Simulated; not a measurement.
**Zr3SiO8: the cell at several levels of theory**

How does the equilibrium cell of Zr3SiO8, tetragonal host depend on the functional? It is relaxed with PBE, r2SCAN and PBEsol. This is a trial cell built on a prototype, not taken from a measured structure, and it needn't be the compound's ground state.

Program: an electronic-structure code. PAW datasets, plane waves, zero pressure. Note: simulated data, non-magnetic, for a generated structure that need not be the stable one.

### Step 1. The cell

This is the cell as the run starts from it, not yet at rest; its lengths are not the crystal's.

It is orthorhombic, Pmm2 (No. 25); conventional cell a = 3.403 Å, b = 6.806 Å, c = 4.946 Å, 9.55 Å³ an atom. Around Zr lie 4 O at 1.96 Å; around O lie 2 Zr at 1.96 Å; around O lie 1 Zr at 1.96 Å and 1 Si at 1.96 Å.

The structure in full:

```cif
data_structure
_symmetry_space_group_name_H-M 'Pmm2'
_symmetry_Int_Tables_number 25
_cell_length_a 3.4028
_cell_length_b 6.8055
_cell_length_c 4.9462
_cell_angle_alpha 90.000
_cell_angle_beta 90.000
_cell_angle_gamma 90.000
_cell_volume 114.54
loop_
_atom_site_label
_atom_site_type_symbol
_atom_site_symmetry_multiplicity
_atom_site_Wyckoff_symbol
_atom_site_fract_x
_atom_site_fract_y
_atom_site_fract_z
_atom_site_occupancy
Zr1 Zr 2 h 0.50000 0.25000 0.50000 1
Zr2 Zr 1 a 0.00000 0.00000 0.00000 1
O1 O 1 c 0.50000 0.00000 0.30279 1
O2 O 2 g 0.00000 0.25000 0.19721 1
O3 O 2 g 0.00000 0.25000 0.69721 1
O4 O 1 c 0.50000 0.00000 0.80279 1
Si1 Si 1 b 0.00000 0.50000 0.00000 1
O5 O 1 d 0.50000 0.50000 0.30279 1
O6 O 1 d 0.50000 0.50000 0.80279 1
```

### Step 2. PBE: cell and atoms

input.yaml reads:

```yaml
crystal:
  lattice:
    - [3.4027603, 0.0, 0.0]
    - [0.0, 6.80552061, 0.0]
    - [0.0, 0.0, 4.94617999]
  atoms:
    - { symbol: Zr, position: [0.5, 0.25, 0.5] }
    - { symbol: Zr, position: [0.0, 0.0, 0.0] }
    - { symbol: O, position: [0.5, 0.0, 0.30279212] }
    - { symbol: O, position: [0.0, 0.25, 0.19720788] }
    - { symbol: O, position: [0.0, 0.25, 0.69720788] }
    - { symbol: O, position: [0.5, 0.0, 0.80279212] }
    - { symbol: Zr, position: [0.5, 0.75, 0.5] }
    - { symbol: Si, position: [0.0, 0.5, 0.0] }
    - { symbol: O, position: [0.5, 0.5, 0.30279212] }
    - { symbol: O, position: [0.0, 0.75, 0.19720788] }
    - { symbol: O, position: [0.0, 0.75, 0.69720788] }
    - { symbol: O, position: [0.5, 0.5, 0.80279212] }
kpoints:
  mp_grid: { grid: [8, 4, 6] }
hamiltonian:
  xc: pbe
scf:
  occupations: { method: fermi_dirac, width: 0.02 }
relax:
  f_tol: 0.005
  cell: {}
```

Standard output:

```text
Engine: dft, x86_64-unknown-linux-gnu
Pseudopotentials: kind: paw
Pseudopotential: Zr, paw, valence charge 12, recommended cutoff 420 eV (normal), Zr.paw
Pseudopotential: O, paw, valence charge 6, recommended cutoff 420 eV (normal), O.paw
Pseudopotential: Si, paw, valence charge 4, recommended cutoff 420 eV (normal), Si.paw
Functional definition: PBE
  parameter kappa = 0.804
  parameter beta = 0.06672455060314922
  exchange = pbe_x(kappa = kappa, mu = beta*pi^2/3)
  correlation = pbe_c(beta = beta)
Crystal: 12 atoms, lattice volume = 114.541 Å³
Basis set: ecut = 420 eV, 2225 PW (Γ), exchange–correlation on 48×96×72 points (8 copies of the dense FFT grid, shifted against one another)
Bands: 56, of which v1, the nominal top of the filled ones, is band 44 counted from 1 (43 counted from 0)
Symmetry: 4 space group operations
Space group: Pmm2 (ITA 25), of the structure as read, at distance tolerance 4.9e-5 Å
k-points: 60 of 192 (time reversal used)
Non-local potential: Zr, projectors of the file, l = 0: 3, l = 1: 2, l = 2: 2, l = 3: 2
Non-local potential: O, projectors of the file, l = 0: 2, l = 1: 2, l = 2: 1
Non-local potential: Si, projectors of the file, l = 0: 2, l = 1: 2, l = 2: 2
PAW form: soft (Blöchl's): semilocal exchange-correlation on the pseudo side does not see the compensation charge
PAW one-centre angular grid: Zr, 590 points (default); XC on 64 Gauss nodes
PAW one-centre angular grid: O, 110 points (default); XC on 64 Gauss nodes
PAW one-centre angular grid: Si, 110 points (default); XC on 64 Gauss nodes
Initial density: superposition of atomic densities (neutral atoms: chi_scale 0, normalization atom), corrected by the library's trained network
Initial wavefunctions: pseudopotential atomic-orbital guess
Functional: x = pbe(κ = 0.804, μ = 0.2195149727645171), c = pbe(β = 0.06672455060314922)
SCF iter   1: F=—  HF=-17739.297232 eV  |F-HF|=—  |Δ(HF+E_count)|=         —  Δρ=5.86e-3  dr2=2.43e-2  ethr=1.77e-3  ⟨swp⟩=6.2  Hψ=13166  notcnv=0  defer=113
preconditioner: auto → Resta (q_TF=auto, 2.611 Å⁻¹)  ε∞=4.4  [insulator: Δε(μ)=2.527 eV  Ē_g=17.054 eV  σ=0.020 eV  W_gap=1.00  n_scr=34 (ndim 8)  ℏωp=31.4 eV  f_vac=0.007  D(μ)=0.00/eV (n_scr^D=0)  ε∞_Penn≈4.4]
SCF iter   2: F=—  HF=-17739.293308 eV  |F-HF|=—  |Δ(HF+E_count)|=   3.92e-3  Δρ=3.00e-3  dr2=3.91e-3  ethr=2.76e-5  ⟨swp⟩=2.1  Hψ=6109  notcnv=0  defer=330
SCF iter   3: F=—  HF=-17739.293688 eV  |F-HF|=—  |Δ(HF+E_count)|=   3.80e-4  Δρ=1.31e-3  dr2=1.14e-3  ethr=4.44e-6  ⟨swp⟩=2.1  Hψ=4638  notcnv=0  defer=330
SCF iter   4: F=—  HF=-17739.293930 eV  |F-HF|=—  |Δ(HF+E_count)|=   2.41e-4  Δρ=2.85e-4  dr2=7.40e-5  ethr=1.29e-6  ⟨swp⟩=2.0  Hψ=4529  notcnv=0  defer=330
SCF iter   5: F=—  HF=-17739.293503 eV  |F-HF|=—  |Δ(HF+E_count)|=   4.27e-4  Δρ=1.31e-4  dr2=1.64e-5  ethr=8.41e-8  ⟨swp⟩=2.0  Hψ=4810  notcnv=0  defer=330
SCF iter   6: F=—  HF=-17739.293506 eV  |F-HF|=—  |Δ(HF+E_count)|=   2.84e-6  Δρ=3.75e-5  dr2=1.86e-6  ethr=1.87e-8  ⟨swp⟩=2.0  Hψ=4532  notcnv=0  defer=330
SCF iter   7: F=—  HF=-17739.293507 eV  |F-HF|=—  |Δ(HF+E_count)|=   9.02e-7  Δρ=2.11e-5  dr2=4.21e-7  ethr=2.12e-9  ⟨swp⟩=2.0  Hψ=4900  notcnv=0  defer=330
SCF iter   8: F=-17739.293507 eV  HF=-17739.293507 eV  |F-HF|=1.68e-8  |Δ(HF+E_count)|=   4.64e-8  Δρ=4.81e-6  dr2=2.46e-8  ethr=1.14e-10  ⟨swp⟩=4.3  Hψ=10799  notcnv=0
SCF 1 converged in 8 iterations: F = -17739.293507 eV  dr2 = 2.46e-8
relax step   1: F+E_penalty+E_count = -17739.29350671 eV  Δ(F+E_penalty+E_count) = +0.000e0 eV  max|allowed force component| = 4.465e0 eV/Å  Δτ_max = 0.0000 Å  P = +38.384 GPa  Ω = 114.541 Å³  (8 SCF iters, dr2 threshold 1.00e-7 eV, accepted)
[... from here on, the SCF cycles and remarks between the steps are left out ...]
relax step   2: F+E_penalty+E_count = -17741.93305507 eV  Δ(F+E_penalty+E_count) = -2.640e0 eV  max|allowed force component| = 1.676e0 eV/Å  Δτ_max = 0.1816 Å  P = -1.227 GPa  Ω = 128.400 Å³  energy of the carried Pulay correction = -7.277e-2 eV  (9 SCF iters, dr2 threshold 1.20e-6 eV, accepted)
relax step   3: F+E_penalty+E_count = -17742.32194295 eV  Δ(F+E_penalty+E_count) = -3.889e-1 eV  max|allowed force component| = 1.660e0 eV/Å  Δτ_max = 0.0783 Å  P = -1.977 GPa  Ω = 129.259 Å³  energy of the carried Pulay correction = -7.701e-2 eV  (7 SCF iters, dr2 threshold 1.20e-6 eV, accepted)
relax step   4: F+E_penalty+E_count = -17742.64787836 eV  Δ(F+E_penalty+E_count) = -3.259e-1 eV  max|allowed force component| = 1.174e0 eV/Å  Δτ_max = 0.2000 Å  P = +0.560 GPa  Ω = 130.549 Å³  energy of the carried Pulay correction = -8.332e-2 eV  (7 SCF iters, dr2 threshold 1.20e-6 eV, accepted)
relax step   5: F+E_penalty+E_count = -17742.66274290 eV  Δ(F+E_penalty+E_count) = -1.486e-2 eV  max|allowed force component| = 1.234e0 eV/Å  Δτ_max = 0.0799 Å  P = +0.744 GPa  Ω = 132.003 Å³  energy of the carried Pulay correction = -9.036e-2 eV  (8 SCF iters, dr2 threshold 1.20e-6 eV, accepted)
relax step   6: F+E_penalty+E_count = -17742.73032290 eV  Δ(F+E_penalty+E_count) = -6.758e-2 eV  max|allowed force component| = 6.434e-1 eV/Å  Δτ_max = 0.0705 Å  P = +0.247 GPa  Ω = 132.212 Å³  energy of the carried Pulay correction = -9.136e-2 eV  (7 SCF iters, dr2 threshold 1.20e-6 eV, accepted)
relax step   7: F+E_penalty+E_count = -17742.76748479 eV  Δ(F+E_penalty+E_count) = -3.716e-2 eV  max|allowed force component| = 9.299e-2 eV/Å  Δτ_max = 0.0423 Å  P = +0.096 GPa  Ω = 132.064 Å³  energy of the carried Pulay correction = -9.065e-2 eV  (6 SCF iters, dr2 threshold 1.20e-6 eV, accepted)
relax step   8: F+E_penalty+E_count = -17742.76926705 eV  Δ(F+E_penalty+E_count) = -1.782e-3 eV  max|allowed force component| = 4.064e-2 eV/Å  Δτ_max = 0.0088 Å  P = -0.032 GPa  Ω = 132.136 Å³  energy of the carried Pulay correction = -9.100e-2 eV  (5 SCF iters, dr2 threshold 1.20e-6 eV, accepted)
relax step   9: F+E_penalty+E_count = -17742.77078361 eV  Δ(F+E_penalty+E_count) = -1.517e-3 eV  max|allowed force component| = 4.121e-2 eV/Å  Δτ_max = 0.0099 Å  P = -0.067 GPa  Ω = 132.175 Å³  energy of the carried Pulay correction = -9.118e-2 eV  (6 SCF iters, dr2 threshold 1.27e-7 eV, accepted)
relax step  10: F+E_penalty+E_count = -17742.77507366 eV  Δ(F+E_penalty+E_count) = -4.290e-3 eV  max|allowed force component| = 9.513e-2 eV/Å  Δτ_max = 0.0589 Å  P = +0.125 GPa  Ω = 132.357 Å³  energy of the carried Pulay correction = -9.206e-2 eV  (8 SCF iters, dr2 threshold 1.57e-7 eV, accepted)
relax step  11: F+E_penalty+E_count = -17742.77432585 eV  Δ(F+E_penalty+E_count) = +7.478e-4 eV  max|allowed force component| = 8.745e-2 eV/Å  Δτ_max = 0.0057 Å  P = -0.088 GPa  Ω = 132.598 Å³  energy of the carried Pulay correction = -9.321e-2 eV  (5 SCF iters, dr2 threshold 5.66e-7 eV, accepted)
relax step  12: F+E_penalty+E_count = -17742.77497189 eV  Δ(F+E_penalty+E_count) = -6.460e-4 eV  max|allowed force component| = 3.161e-2 eV/Å  Δτ_max = 0.0083 Å  P = +0.043 GPa  Ω = 132.547 Å³  energy of the carried Pulay correction = -9.297e-2 eV  (5 SCF iters, dr2 threshold 4.78e-7 eV, accepted)
relax step  13: F+E_penalty+E_count = -17742.77516759 eV  Δ(F+E_penalty+E_count) = -1.957e-4 eV  max|allowed force component| = 1.601e-2 eV/Å  Δτ_max = 0.0037 Å  P = +0.068 GPa  Ω = 132.544 Å³  energy of the carried Pulay correction = -9.295e-2 eV  (5 SCF iters, dr2 threshold 7.41e-8 eV, accepted)
relax step  14: F+E_penalty+E_count = -17742.77500183 eV  Δ(F+E_penalty+E_count) = +1.658e-4 eV  max|allowed force component| = 5.718e-3 eV/Å  Δτ_max = 0.0013 Å  P = -0.011 GPa  Ω = 132.584 Å³  energy of the carried Pulay correction = -9.314e-2 eV  (5 SCF iters, dr2 threshold 4.53e-8 eV, accepted)
relax step  15: F+E_penalty+E_count = -17742.77501441 eV  Δ(F+E_penalty+E_count) = -1.258e-5 eV  max|allowed force component| = 4.999e-4 eV/Å  Δτ_max = 0.0004 Å  P = -0.001 GPa  Ω = 132.582 Å³  energy of the carried Pulay correction = -9.314e-2 eV  (5 SCF iters, dr2 threshold 2.04e-9 eV, accepted)
relax step  16: F+E_penalty+E_count = -17743.00769889 eV  Δ(F+E_penalty+E_count) = -2.327e-1 eV  max|allowed force component| = 2.018e-2 eV/Å  Δτ_max = 0.0000 Å  P = +2.429 GPa  Ω = 132.582 Å³  stress off target by 3.60e0 GPa  SCF on the basis re-selected at this cell (its energy is not comparable with the rows above)  (9 SCF iters)
relax step  17: F+E_penalty+E_count = -17743.02057359 eV  Δ(F+E_penalty+E_count) = -1.287e-2 eV  max|allowed force component| = 1.056e-1 eV/Å  Δτ_max = 0.0129 Å  P = +0.437 GPa  Ω = 134.346 Å³  energy of the carried Pulay correction = -8.839e-3 eV  (6 SCF iters, dr2 threshold 1.20e-6 eV, accepted)
relax step  18: F+E_penalty+E_count = -17743.02024266 eV  Δ(F+E_penalty+E_count) = +3.309e-4 eV  max|allowed force component| = 6.662e-2 eV/Å  Δτ_max = 0.0093 Å  P = -0.082 GPa  Ω = 134.982 Å³  energy of the carried Pulay correction = -1.224e-2 eV  (6 SCF iters, dr2 threshold 1.20e-6 eV, accepted)
relax step  19: F+E_penalty+E_count = -17743.02062313 eV  Δ(F+E_penalty+E_count) = -3.805e-4 eV  max|allowed force component| = 5.184e-2 eV/Å  Δτ_max = 0.0104 Å  P = -0.097 GPa  Ω = 135.073 Å³  energy of the carried Pulay correction = -1.271e-2 eV  (6 SCF iters, dr2 threshold 2.77e-7 eV, accepted)
relax step  20: F+E_penalty+E_count = -17743.02081884 eV  Δ(F+E_penalty+E_count) = -1.957e-4 eV  max|allowed force component| = 3.923e-2 eV/Å  Δτ_max = 0.0297 Å  P = -0.018 GPa  Ω = 135.280 Å³  energy of the carried Pulay correction = -1.373e-2 eV  (7 SCF iters, dr2 threshold 3.16e-7 eV, accepted)
relax step  21: F+E_penalty+E_count = -17743.02098753 eV  Δ(F+E_penalty+E_count) = -1.687e-4 eV  max|allowed force component| = 1.941e-2 eV/Å  Δτ_max = 0.0036 Å  P = +0.000 GPa  Ω = 135.277 Å³  energy of the carried Pulay correction = -1.370e-2 eV  (5 SCF iters, dr2 threshold 9.62e-8 eV, accepted)
relax step  22: F+E_penalty+E_count = -17743.02100841 eV  Δ(F+E_penalty+E_count) = -2.089e-5 eV  max|allowed force component| = 7.350e-3 eV/Å  Δτ_max = 0.0011 Å  P = +0.005 GPa  Ω = 135.279 Å³  energy of the carried Pulay correction = -1.371e-2 eV  (5 SCF iters, dr2 threshold 2.35e-8 eV, accepted)
relax step  23: F+E_penalty+E_count = -17743.02099867 eV  Δ(F+E_penalty+E_count) = +9.743e-6 eV  max|allowed force component| = 1.964e-3 eV/Å  Δτ_max = 0.0012 Å  P = -0.020 GPa  Ω = 135.283 Å³  energy of the carried Pulay correction = -1.372e-2 eV  (6 SCF iters, dr2 threshold 3.38e-9 eV, accepted)
relax step  24: F+E_penalty+E_count = -17743.03571088 eV  Δ(F+E_penalty+E_count) = -1.471e-2 eV  max|allowed force component| = 2.515e-3 eV/Å  Δτ_max = 0.0000 Å  P = +0.019 GPa  Ω = 135.283 Å³  stress off target by 1.18e-1 GPa  SCF on the basis re-selected at this cell (its energy is not comparable with the rows above)  (7 SCF iters)
relax step  25: F+E_penalty+E_count = -17743.03524987 eV  Δ(F+E_penalty+E_count) = +4.610e-4 eV  max|allowed force component| = 1.699e-2 eV/Å  Δτ_max = 0.0077 Å  P = -0.063 GPa  Ω = 135.394 Å³  energy of the carried Pulay correction = -4.863e-4 eV  (7 SCF iters, dr2 threshold 3.47e-8 eV, accepted)
relax step  26: F+E_penalty+E_count = -17743.03542996 eV  Δ(F+E_penalty+E_count) = -1.801e-4 eV  max|allowed force component| = 4.587e-3 eV/Å  Δτ_max = 0.0027 Å  P = -0.009 GPa  Ω = 135.372 Å³  energy of the carried Pulay correction = -3.871e-4 eV  (6 SCF iters, dr2 threshold 3.08e-8 eV, accepted)
relax step  27: F+E_penalty+E_count = -17743.03588085 eV  Δ(F+E_penalty+E_count) = -4.509e-4 eV  max|allowed force component| = 4.598e-3 eV/Å  Δτ_max = 0.0000 Å  P = -0.007 GPa  Ω = 135.372 Å³  stress off target by 9.24e-3 GPa  SCF on the basis re-selected at this cell (its energy is not comparable with the rows above)  (5 SCF iters)
basis re-selected at this cell: Δ(F+E_penalty+E_count) = -4.509e-4 eV, ΔP = +0.001 GPa vs the last step (what re-selecting the basis moved, of the pressure what is left beyond the Pulay correction that the steps carried, after the strain that the cell walked since its last selection, with what the two solves' SCF thresholds leave and, on support functions, any second-order correction that the steps lacked; it is no measure of the basis error at this ecutwfc). This SCF's stress stands 9.24e-3 GPa from its target on what of the cell is left free (relax.cell.stress_tol is 5.00e-2 GPa) and its largest allowed force component is 4.60e-3 eV/Å (relax.f_tol is 5.00e-3 eV/Å): within both
SCF converged after 5 iterations
Free energy (F): -17743.035881 eV
Harris-Foulkes:  -17743.035881 eV  (|F-HF|=9.46e-11)
Internal energy: -17743.035881 eV  (E = F + TS)
E sigma→0 (E₀):  -17743.035881 eV
Fermi energy:    11.334638 eV
--- Per-component energies (eV) ---
  E_band       = -288.413848
  E_kinetic    = 2457.839847
  E_local      = -4617.245045  (includes V_loc(G=0)·N_el)
  E_nonlocal   = 632.942892
  E_hartree    = 1572.705579
  E_xc         = -1137.635771
  E_vxc        = -1382.397733  (∫ρ·V_xc dr)
  E_paw        = -10636.320105  (= ΣΔE_a)
  E_vpaw       = -524.984736  (= ΣTr[D̂ρ^β])
  E_aug_tail   = 0.019866  (compensation charges beyond the density's cutoff)
  E_ewald      = -6015.343144
  E_smearing   = -0.000000  (= −TS)
  E_closure    = -0.000000  (closes the sum)
  Σ components = -17743.035881   (vs F -17743.035881, Δ=0.00e0)
--- Forces (eV/Å), atoms counted from 1 ---
  atom   1  Zr     0.00000000     0.00153958    -0.00070522
  atom   2  Zr     0.00000000     0.00000000     0.00244625
  atom   3  O      0.00000000    -0.00000000    -0.00218884
  atom   4  O      0.00000000     0.00174619    -0.00389611
  atom   5  O      0.00000000    -0.00000037     0.00212139
  atom   6  O      0.00000000    -0.00000000    -0.00145613
  atom   7  Zr     0.00000000    -0.00153958    -0.00070522
  atom   8  Si     0.00000000     0.00000000     0.00368775
  atom   9  O      0.00000000    -0.00000000    -0.00213078
  atom  10  O      0.00000000    -0.00174619    -0.00389611
  atom  11  O      0.00000000     0.00000037     0.00212139
  atom  12  O      0.00000000     0.00000000     0.00459809
  max |Σ_I F_I| component: 3.57e-6 eV/Å
--- Stress (GPa, compression-positive) ---
       -0.005132       0.000000       0.000000
        0.000000      -0.009241       0.000000
        0.000000       0.000000      -0.007157
  P = ⅓ Tr σ = -0.0072 GPa (-0.072 kbar)
--- Band table (eV; the first three rows and the last of 60) ---
  k-point 0: bands = ["-38.4267", "-37.5911", "-37.5705", "-16.7152", "-16.4583", "-16.3780", "-16.2961", "-15.8273", "-15.8227", "-15.6720", "-15.6042", "-15.5841", "-8.6326", "-7.5771", "-7.4559", "-6.6809", "-6.5769", "-6.5745", "-6.4792", "-5.7109", "4.0572", "4.4408", "4.7314", "5.0774", "5.1120", "5.1627", "5.7886", "5.9461", "6.1960", "6.6438", "7.0775", "7.1935", "7.4206", "8.0008", "8.0077", "8.0816", "8.1164", "8.1894", "8.5916", "8.6768", "8.7659", "9.3157", "9.5988", "9.9111", "12.7062", "13.8141", "14.0658", "14.4032", "14.6698", "14.7579", "15.4175", "15.4801", "16.2259", "16.5081", "16.9713", "17.2070"]
[... 3 lines left out ...]
--- Relaxed structure (24 steps of the walk, 24 accepted, 3 SCFs on fresh bases) ---
  F+E_penalty+E_count = -17743.03588085 eV   max|allowed force component| = 4.598e-3 eV/Å   (the final SCF, on the basis selected at the relaxed cell)
  cell:  # Å, volume = 135.3721 Å³
    - [3.4674296993955886, 0.0, 0.0]
    - [0.0, 7.143521292501737, 0.0]
    - [0.0, 0.0, 5.4652388180149485]
  atoms:
    - { symbol: Zr, position: [0.5000000000000001, 0.2428274685605425, 0.4903534289306267] }
    - { symbol: Zr, position: [-2.712037729150509e-35, -7.832847752388282e-20, -0.024467746351338502] }
    - { symbol: O, position: [0.5000000000000001, -7.832847752388282e-20, 0.26990346836164475] }
    - { symbol: O, position: [1.1791468387610911e-36, 0.28434205333508605, 0.15778457219464484] }
    - { symbol: O, position: [2.9478670969027267e-35, 0.23466736846975494, 0.676784978009287] }
    - { symbol: O, position: [0.5000000000000001, -7.832847752388282e-20, 0.7879409508302574] }
    - { symbol: Zr, position: [0.5000000000000001, 0.7571725314394568, 0.4903534289306267] }
    - { symbol: Si, position: [-2.712037729150509e-35, 0.5, 0.024885925618246683] }
    - { symbol: O, position: [0.5000000000000001, 0.5, 0.3909643378990496] }
    - { symbol: O, position: [5.777819509929345e-35, 0.7156579466649143, 0.15778457219464484] }
    - { symbol: O, position: [4.3628433034160363e-35, 0.7653326315302447, 0.676784978009287] }
    - { symbol: O, position: [0.5000000000000001, 0.5, 0.9009271053730235] }
```

Run time: 65 s. Hardware: 1 × NVIDIA H100 80GB HBM3 with 2 threads of AMD EPYC 7R13 (Zen 3), shared host; peak host memory 1.4 GiB.

Step by step:

```
step  energy change (meV/atom)  largest force (eV/Å)  pressure (GPa)  volume (Å³/atom)
   1                       0.0                4.4646           38.38             9.545
   2                    -220.0                1.6761           -1.23            10.700
   3                    -252.4                1.6599           -1.98            10.772
   4                    -279.5                1.1741            0.56            10.879
   5                    -280.8                1.2344            0.74            11.000
   6                    -286.4                0.6434            0.25            11.018
   7                    -289.5                0.0930            0.10            11.005
   8                    -289.6                0.0406           -0.03            11.011
   9                    -289.8                0.0412           -0.07            11.015
  10                    -290.1                0.0951            0.12            11.030
  11                    -290.1                0.0874           -0.09            11.050
  12                    -290.1                0.0316            0.04            11.046
  13                    -290.1                0.0160            0.07            11.045
  14                    -290.1                0.0057           -0.01            11.049
  15                    -290.1                0.0005            0.00            11.048
  16                    -309.5                0.0202            2.43            11.048
  17                    -310.6                0.1056            0.44            11.196
  18                    -310.6                0.0666           -0.08            11.249
  19                    -310.6                0.0518           -0.10            11.256
  20                    -310.6                0.0392           -0.02            11.273
  21                    -310.6                0.0194            0.00            11.273
  22                    -310.6                0.0073            0.01            11.273
  23                    -310.6                0.0020           -0.02            11.274
  24                    -311.9                0.0025            0.02            11.274
  25                    -311.8                0.0170           -0.06            11.283
  26                    -311.8                0.0046           -0.01            11.281
  27                    -311.9                0.0046           -0.01            11.281
```

Steps 16, 24 solve the same cell on a plane-wave basis chosen anew, so the energy can jump there without a move.

The table lists every geometry solved, with passes on a fresh basis, whose energies don't compare exactly with the rows above.

|  | before | after | change |
| --- | --- | --- | --- |
| a (Å) | 3.403 | 3.467 | +1.90 % |
| b (Å) | 6.806 | 7.144 | +4.97 % |
| c (Å) | 4.946 | 5.465 | +10.49 % |
| volume (Å³/atom) | 9.545 | 11.281 | +18.19 % |
| shortest distance (Å) | 1.961 | 1.703 | -13.15 % |
| space group | Pmm2 | Pmm2 | same |

[end of part 1 of 3]
